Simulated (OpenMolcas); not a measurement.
# A workflow on Cl

Wanted: a series of 9 runs (ROHF/def2-SVP, CASSCF(7,4)/def2-SVP, CASPT2(7,4)/def2-SVP, CASPT2[IPEA 0](7,4)/def2-SVP, SC-NEVPT2(7,4)/def2-SVP, PC-NEVPT2(7,4)/def2-SVP, MC-PDFT[tPBE](7,4)/def2-SVP, MC-PDFT[ftPBE](7,4)/def2-SVP, and more) of Cl. 

The calculation is run with OpenMolcas 26.06.

86 further runs of the same task are left out: 86 set aside as unsound or not needed.

## Step 1: A single-point energy at ROHF/def2-SVP (run 1)

File step1.inp:

```
&GATEWAY
BasLib = $CurrDir
Coord
1
angstrom
Cl       0.000000       0.000000       0.000000
Basis = def2-SVP
Group = NoSym
&SEWARD
&SCF
UHF
Spin = 2
PrOrbitals = 1 2
&RASSCF
FileOrb = $Project.UnaOrb
Spin = 2
Nactel = 1 0 0
Inactive = 8
Ras2 = 1
OutOrbitals = Canonical
OrbListing = Nothing
```

The basis set def2-SVP is read from a file made from the Basis Set Exchange's data (not shown).

The run is started by

```console
export MOLCAS_MEM=1860
pymolcas step1.inp > step1.log
```

Output:

```text
--- Start Module: gateway ---

                                              &GATEWAY

                       available to each process: 1.9 GB of memory, 1 thread

 Basis Set     1 Label: CL.DEF2-SVP
 Basis set is read from library:.
 basistype.tbl is not found

++    Symmetry information:
      ---------------------

                    Character Table for C1

                             E
                    a        1  x, y, xy, Rz, z, xz, Ry, yz, Rx, I
--

++    Basis set information:
      ----------------------

      Basis set label: CL.DEF2-SVP.........

      Electronic valence basis set:
      ------------------
      Associated Effective Charge  17.000000 au
      Associated Actual Charge     17.000000 au
      Nuclear Model: Point charge

      Shell  nPrim  nBasis  Cartesian Spherical Contaminant
         s      10       4        X
         p       7       3        X
         d       1       1                 X
--

++    Molecular structure info:
      -------------------------

                    ************************************************
                    **** Cartesian Coordinates / bohr, angstrom ****
                    ************************************************

     Center  Label                x              y              z                     x              y              z
        1      CL1              0.000000       0.000000       0.000000              0.000000       0.000000       0.000000
--

            Nuclear Potential Energy              0.00000000 au

--- Stop Module: gateway /rc=_RC_ALL_IS_WELL_ ---

--- Start Module: seward ---

                                              &SEWARD

                       available to each process: 1.9 GB of memory, 1 thread

               SEWARD will generate:
                  Multipole Moment integrals up to order  2
                  Kinetic Energy integrals
                  Nuclear Attraction integrals (point charge)
                  One-Electron Hamiltonian integrals
                  Velocity integrals
                  Orbital angular momentum around (  0.0000   0.0000   0.0000 )
                  Velocity quadrupole around (  0.0000   0.0000   0.0000 )
                  Two-Electron Repulsion integrals

                   Integrals are discarded if absolute value <: 1.00E-14
                   Integral cutoff threshold is set to       <: 1.00E-16

            Nuclear Potential Energy              0.00000000 au

      Basis set specifications :
      Symmetry species         a
      Basis functions           18

--- Stop Module: seward /rc=_RC_ALL_IS_WELL_ ---

--- Start Module: scf ---

                                                &SCF

                       available to each process: 1.9 GB of memory, 1 thread

++    Input section:
      --------------

      Header of the integral files:

      Cartesian coordinates in angstrom:
      -----------------------------------------------------
      No.  Label        X            Y            Z
      -----------------------------------------------------
       1   CL1        0.00000000   0.00000000   0.00000000
      -----------------------------------------------------
      Nuclear repulsion energy =    0.00000000
--

++    Orbital specifications:
      -----------------------

      Symmetry species               1
                                     a
      Frozen orbitals                0
      Occupied orbitals alpha        9
      Occupied orbitals beta         8
      Secondary orbitals alpha       9
      Secondary orbitals beta       10
      Deleted orbitals               0
      Total number of orbitals      18
      Number of basis functions     18
--

      Molecular charge                           0.000

++    Optimization specifications:
      ----------------------------

      SCF Algorithm: Conventional USCF
      D(i)-D(i-1) density differences are used
      Number of density matrices in core                 5
      Maximum number of NDDO SCF iterations            400
      Maximum number of HF SCF iterations              400
      Threshold for SCF energy change             1.00E-09
      Threshold for density matrix                1.00E-04
      Threshold for Fock matrix                   1.50E-04
      Threshold for linear dependence             1.00E-09
      Threshold at which DIIS is turned on        1.50E-01
      Maximum depth in the DIIS procedure                5
      Maximum depth in the BFGS Hessian update          30
      Threshold at which QNR/C2DIIS is turned on  7.50E-02
      Threshold for Norm(delta) (QNR/C2DIIS)      1.00E-03
      All orbitals punched on: UHFORB
--

      Input vectors read from INPORB
      Orbital file label: *Guess orbitals

++ Convergence information
                               UHF SCF        iterations: Energy and convergence statistics

[... 10 lines left out ...]
       Convergence after   7 Iterations
[... 3 lines left out ...]
 *                                             SCF/KS-DFT Program, Final results                                             *
 *                                                       Final Results                                                       *
[... 101 lines left out ...]
      Title: Natural orbitals
[... 36 lines left out ...]
      Dipole Moment (debye):
[... 30 lines left out ...]
      Nuclear repulsion energy =    0.00000000
[... 15 lines left out ...]
++    Orbital specifications:
      -----------------------

      Symmetry species                           1
                                                 a
      Frozen orbitals                            0
      Inactive orbitals                          8
      Active orbitals                            1
      RAS1 orbitals                              0
      RAS2 orbitals                              1
      RAS3 orbitals                              0
      Secondary orbitals                         9
      Deleted orbitals                           0
      Number of basis functions                 18
--

++    CI expansion specifications:
      ----------------------------

      Number of CSFs                             1
      Number of determinants                     1
      Number of root(s) required                 1
      Root chosen for geometry opt.              1
      CI root used                               1

      highest root included in the CI            1
      max. size of the explicit Hamiltonian      1
--

++    Optimization specifications:
      ----------------------------

      RASSCF algorithm: Conventional
      Maximum number of macro iterations       200
      Maximum number of SX iterations          100
      Threshold for RASSCF energy            1.000E-08
      Threshold for max MO rotation          1.000E-01
      Threshold for max BLB element          1.000E-04
      Level shift parameter                  5.000E-01
      Make Quasi-Newton update
--

      The MO-coefficients are taken from the file:
      step1.UnaOrb
      Title:UHF natural orbitals

      Total molecular charge    0.00

      ************************************************************************************************************************
      *                                            Wave function control section                                             *
      ************************************************************************************************************************

                                         RASSCF iterations: Energy and convergence statistics
                                         ----------------------------------------------------

          iter iter root      energy       change     param      element    value   shift minimum  type update hh:mm:ss
 Nr of preliminary CI iterations:   1
        1   1    4    1  -459.31539801    0.00E+00   1.97E-03    9  13 1 -3.33E-03*  0.31   0.00    SX    NO    0:00:00
        2   1    4    1  -459.31540665   -8.64E-06* -5.67E-04    9  13 1 -9.59E-04*  0.31   0.00    SX    NO    0:00:00
        3   1    4    1  -459.31540760   -9.46E-07*  2.06E-04    9  13 1 -3.49E-04*  0.31   0.00    SX    NO    0:00:00
        4   1    3    1  -459.31540773   -1.26E-07*  7.50E-05    9  13 1 -1.27E-04*  0.31   0.00    SX    NO    0:00:00
        5   1    3    1  -459.31540774   -1.69E-08*  4.33E-05    9  13 1 -4.63E-05   0.31   1.58    QN   YES    0:00:00
        6   1    2    1  -459.31540775   -2.64E-09  -2.91E-07    8  14 1  1.15E-06   0.31   1.00    QN   YES    0:00:00
      Convergence after  6 iterations
        7   1    2    1  -459.31540775    1.71E-13  -2.91E-07    8  14 1  4.02E-07   0.31   1.00    QN   YES    0:00:00

      ************************************************************************************************************************
                                                      Wave function printout:
                       occupation of active orbitals, and spin coupling of open shells (u,d: Spin up or down)
      ************************************************************************************************************************

      Note: transformation to natural orbitals
      has been made, which may change the order of the CSFs.

      printout of CI-coefficients larger than  0.05 for root  1
      energy=    -459.315408
      conf/sym  1     Coeff  Weight
             1  u   1.00000 1.00000

      Natural orbitals and occupation numbers for root  1
      sym 1:   1.000000

      ************************************************************************************************************************
      *                                                    Final results                                                     *
      ************************************************************************************************************************

++    Final optimization conditions:
      ------------------------------

      Average CI energy                            -459.31540775
      RASSCF energy for state  1                   -459.31540775
      Super-CI energy                                -0.00000000
      RASSCF energy change                            0.00000000
      Max change in MO coefficients              -6.285E-07
      Max non-diagonal density matrix element    -2.914E-07
      Maximum BLB matrix element                  4.018E-07
      (orbital pair   8,  14 in symmetry   1)
      Norm of electronic gradient            4.859E-07
--

      Final state energy(ies):
      ------------------------

::    RASSCF root number  1 Total energy:   -459.31540775
      Von Neumann Entropy (Root   1) =  0.50000

      Mulliken population analysis for root number:  1
      -----------------------------------------------

++    Molecular charges:
      ------------------

      Mulliken charges per centre
      ---------------------------

                CL1
      Total   17.0000

      N-E     -0.0000

      Total electronic charge=   17.000000

      Total            charge=   -0.000000
--

      Expectation values of various properties for root number:  1
      -----------------------------------------------------------

++    Molecular properties:
      ---------------------

      Charge (e):
                      =   -0.0000
      Dipole Moment (debye):
      Origin of the operator (angstrom)=    0.0000    0.0000    0.0000
                   X=  6.8891E-16               Y= -4.4111E-16               Z=  6.7724E-16           Total=  1.0620E-15
      Quadrupole Moment (debye*angstrom):
      Origin of the operator (angstrom)=    0.0000    0.0000    0.0000
                  XX= -1.2141E+01              XY= -9.5092E-01              XZ=  1.3279E-01              YY= -1.1197E+01
                  YZ= -2.1416E-01              ZZ= -1.2701E+01
      In traceless form (debye*angstrom)
                  XX= -1.9208E-01              XY= -1.4264E+00              XZ=  1.9919E-01              YY=  1.2238E+00
                  YZ= -3.2123E-01              ZZ= -1.0317E+00
--

      Mulliken spin population analysis for root number:  1
      ---------------------------------------------------

++    Molecular charges:
      ------------------

      Mulliken spin population per centre
      ---------------------------

                CL1
      Total    1.0000

      Total electronic spin=    1.000000
--

      Canonical orbitals are written to the RASORB file
      Natural orbitals for root   1 are written to the RASORB.1 file
      Spin density orbitals for root   1 are written to the SPDORB.1 file

--- Stop Module: rasscf /rc=_RC_ALL_IS_WELL_ ---

.##################.
.# Happy landing! #.
.##################.

    Timing: Wall=1.17 User=0.96 System=0.19
```

Wall time 1.3 s (1 thread of AMD EPYC 9B45 (Zen 5), shared host); peak memory 0.37 GiB.

## Step 2: The Cl atom: a single-point energy at CASSCF(7,4)/def2-SVP (run 2)

File step2.input:

```
&GATEWAY
  BasLib
  $CurrDir
  Coord
  1
  angstrom
  Cl       0.000000       0.000000       0.000000
  Basis
  def2-SVP
  Group
  NoSym

&SEWARD

&RASSCF
  FileOrb
  $CurrDir/step1.RasOrb
  Spin
  2
  Nactel
  7 0 0
  Inactive
  5
  Ras2
  4
  OrbListing
  Nothing
  OrbAppear
  Compact
```

The basis set def2-SVP is read from a file made from the Basis Set Exchange's data (not shown).

Run the same way, it converges to -459.31541 Eh (log not shown).

Runs 3 to 8 aren't shown in full; the table further down has their settings and results.

## Step 3: The Cl atom: the energy at MRCI(7,4)/def2-SVP (run 9)

File step9.inp:

```
>>> EXPORT MOLCAS_PRINT=2
&GATEWAY
BasLib = $CurrDir
Coord
1
angstrom
Cl       0.000000       0.000000       0.000000
Basis = def2-SVP
Group = NoSym
&SEWARD
&RASSCF
FileOrb = $CurrDir/step2.RasOrb
Spin = 2
Nactel = 7 0 0
Inactive = 5
Ras2 = 4
OrbListing = Nothing
OrbAppear = Compact
&MOTRA
LumOrb
Frozen = 5
&GUGA
Electrons = 7
Spin = 2
Inactive = 0
Active = 4
CIAll = 1
&MRCI
SDCI
```

The basis set def2-SVP is read from a file made from the Basis Set Exchange's data (not shown).

Run the same way, it converges to -459.44160 Eh (log not shown).

## Step 4: Overview of the runs

```csv
run,level,active rule,inactive,energy (Eh),dipole moment (D) of the reference,wall time
1,ROHF/def2-SVP,–,–,-459.315408,0.00,1.3 s
2,"CASSCF(7,4)/def2-SVP",full valence,5,-459.315408,0.00,1 s
3,"CASPT2(7,4)/def2-SVP",full valence,5,-459.429496,0.00,1.1 s
4,"CASPT2[IPEA 0](7,4)/def2-SVP",full valence,5,-459.432738,0.00,1.1 s
5,"SC-NEVPT2(7,4)/def2-SVP",full valence,5,-459.416122,0.00,1.4 s
6,"PC-NEVPT2(7,4)/def2-SVP",full valence,5,-459.416634,0.00,1.1 s
7,"MC-PDFT[tPBE](7,4)/def2-SVP",full valence,5,-459.788308,0.00,1.2 s
8,"MC-PDFT[ftPBE](7,4)/def2-SVP",full valence,5,-459.877907,0.00,1.2 s
9,"MRCI(7,4)/def2-SVP",full valence,5,-459.441601,0.00,1.1 s
```

## Step 5: Results

```
                                      quantity          value
                  Cl atom, run 9: total energy  -459.44160 Eh
Cl atom, run 9: dipole moment (CASSCF density)         0.00 D
```

Below the ROHF energy at the same shape and in the same basis (def2-SVP): CASSCF(7,4) +0.0 mEh; CASPT2(7,4) -114.1 mEh; CASPT2[IPEA 0](7,4) -117.3 mEh; SC-NEVPT2(7,4) -100.7 mEh; PC-NEVPT2(7,4) -101.2 mEh; MRCI(7,4) -126.2 mEh. Active-space methods hold only the correlation inside their space unless a perturbation or CI step follows. All runs together took 10 s, the longest 1.4 s.
